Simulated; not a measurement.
# WS: magnetic states

This session on WS sets out to find which magnetic order is lowest.

Method: DFT PBE+U, scalar-relativistic, plane waves, PAW.

10 further runs of the same task are left out: 10 that didn't finish. Runs told in other sessions of the task aren't counted.

**1. Starting point**

The structure is cubic, space group Pm-3m (No. 221). The conventional cell has a = 3.240 Å, b = 3.240 Å, c = 3.240 Å, α = 90.00°, β = 90.00°, γ = 90.00°. W (site symmetry m-3m) is surrounded by 8 S at 2.81 Å. S (site symmetry m-3m) has 8 W at 2.81 Å in its first shell of neighbours.

Structure file:

```
CELL_PARAMETERS angstrom
3.24044 0.00000 0.00000
0.00000 3.24044 0.00000
0.00000 0.00000 3.24044
ATOMIC_POSITIONS crystal
W 0.00000 0.00000 0.00000
S 0.50000 0.50000 0.50000
```

This cell was relaxed beforehand with the same method: volume 17.01 Å³/atom, gap on the mesh 0.43 eV.

The structure is invented: a known structure type filled with these elements, not a reported compound.

**2. Relaxation, start: no spin polarisation**

input.yaml

```yaml
crystal:
  lattice:
    - [3.2404427506, 0.0, 0.0]
    - [0.0, 3.2404427506, 0.0]
    - [0.0, 0.0, 3.2404427506]
  atoms:
    - { symbol: W, position: [0.0, 0.0, 0.0] }
    - { symbol: S, position: [0.5, 0.5, 0.5] }
basis:
  ecutwfc: 420
kpoints:
  mp_grid: { grid: [12, 12, 12] }
hamiltonian:
  xc: pbe
  hubbard: { sites: [{ species: W, l: d, u_eff: 6.2 }] }
scf:
  occupations: { method: gaussian, width: 0.02 }
output:
  forces: true
  stress: true
  eigenvalues: true
relax:
  adjacent_minimum: "off"
  f_tol: 0.01
  max_steps: 60
  cell: { stress_tol: 0.05 }
```

The run is started by

```bash
dft run input.yaml --threads 1 --pin off --max-ram 2560MiB --backend cpu --events-out ev --progress --plain --runs-dir out
```

The log of the run, cut to the lines that bear on the results:

```text
Warning: RAYON_NUM_THREADS=1 ignored (pool sized by the plan → 1); use --threads N
W: projections on atomic orbitals take those of the free atom [Kr 4d10 4f14] 5s2 5p6 5d4 6s2, of charge +0.00 (hamiltonian.pseudopotentials.projection_atoms); the dataset's partial waves leave at most 6.5e-5 of an orbital's norm unspanned inside its sphere
S: projections on atomic orbitals take those of the free atom [Ne] 3s2 3p4, of charge +0.00 (hamiltonian.pseudopotentials.projection_atoms); the dataset's partial waves leave at most 1.6e-7 of an orbital's norm unspanned inside its sphere
[...]
Pseudopotentials: kind: paw
Pseudopotential: W, paw, valence charge 14, recommended cutoff 420 eV (normal), W.paw
[...]
       -0.000000       0.021829       0.000000
       -0.000000       0.000000       0.021829
  P = ⅓ Tr σ = 0.0218 GPa (0.218 kbar)
--- Band table (eV; the first three rows and the last of 84) ---
  k-point 0: bands = ["-59.0552", "-23.2137", "-23.2137", "-23.2137", "-0.1155", "9.4801", "9.4801", "13.0330", "13.0330", "13.0330", "15.8087", "18.3068", "18.3068", "18.3068"]
[...]
Occupation matrices written to <dir>
--- Relaxed structure (1 steps of the walk, 1 accepted, 1 SCFs on fresh bases) ---
  F+E_penalty+E_count = -11279.25278075 eV   max|allowed force component| = 2.235e-30 eV/Å   (the final SCF, on the basis selected at the relaxed cell)
  cell:  # Å, volume = 34.0262 Å³
    - [3.2404427506, 0.0, 0.0]
    - [0.0, 3.2404427506, 0.0]
    - [0.0, 0.0, 3.2404427506]
  atoms:
    - { symbol: W, position: [0.0, 0.0, 0.0] }
    - { symbol: S, position: [0.5, 0.5, 0.5] }
```

Wall time 17 s (1 thread of AMD EPYC (Zen 3), shared host); peak memory 0.39 GiB.

Relaxation path:

| step | energy from step 1 (eV/cell) | largest force component (eV/Å) | pressure (GPa) | volume (Å³) |
| --- | --- | --- | --- | --- |
| 1 | 0.0000 | 0.0000 | 0.02 | 34.03 |
| 2 | 0.0000 | 0.0000 | 0.02 | 34.03 |

Step 1 is the start. Step 2 repeats the geometry before it on a plane-wave basis chosen anew for that cell, so its energy need not be comparable with the rows above.

|  | before | after | change |
| --- | --- | --- | --- |
| a (Å) | 3.240 | 3.240 | 0.0 % |
| b (Å) | 3.240 | 3.240 | 0.0 % |
| c (Å) | 3.240 | 3.240 | 0.0 % |
| volume (Å³/atom) | 17.01 | 17.01 | 0.0 % |
| shortest distance (Å) | 2.806 | 2.806 | 0.0 % |
| space group (0.01 Å) | Pm-3m | Pm-3m | same |

The run keeps the 48 symmetry operations of the start, so it could not have lowered the symmetry.

This run gives -5639.6264 eV/atom at zero smearing, volume 17.01 Å³/atom and a gap of 0.43 eV on the mesh.

(Continued in part 2 of 3.)
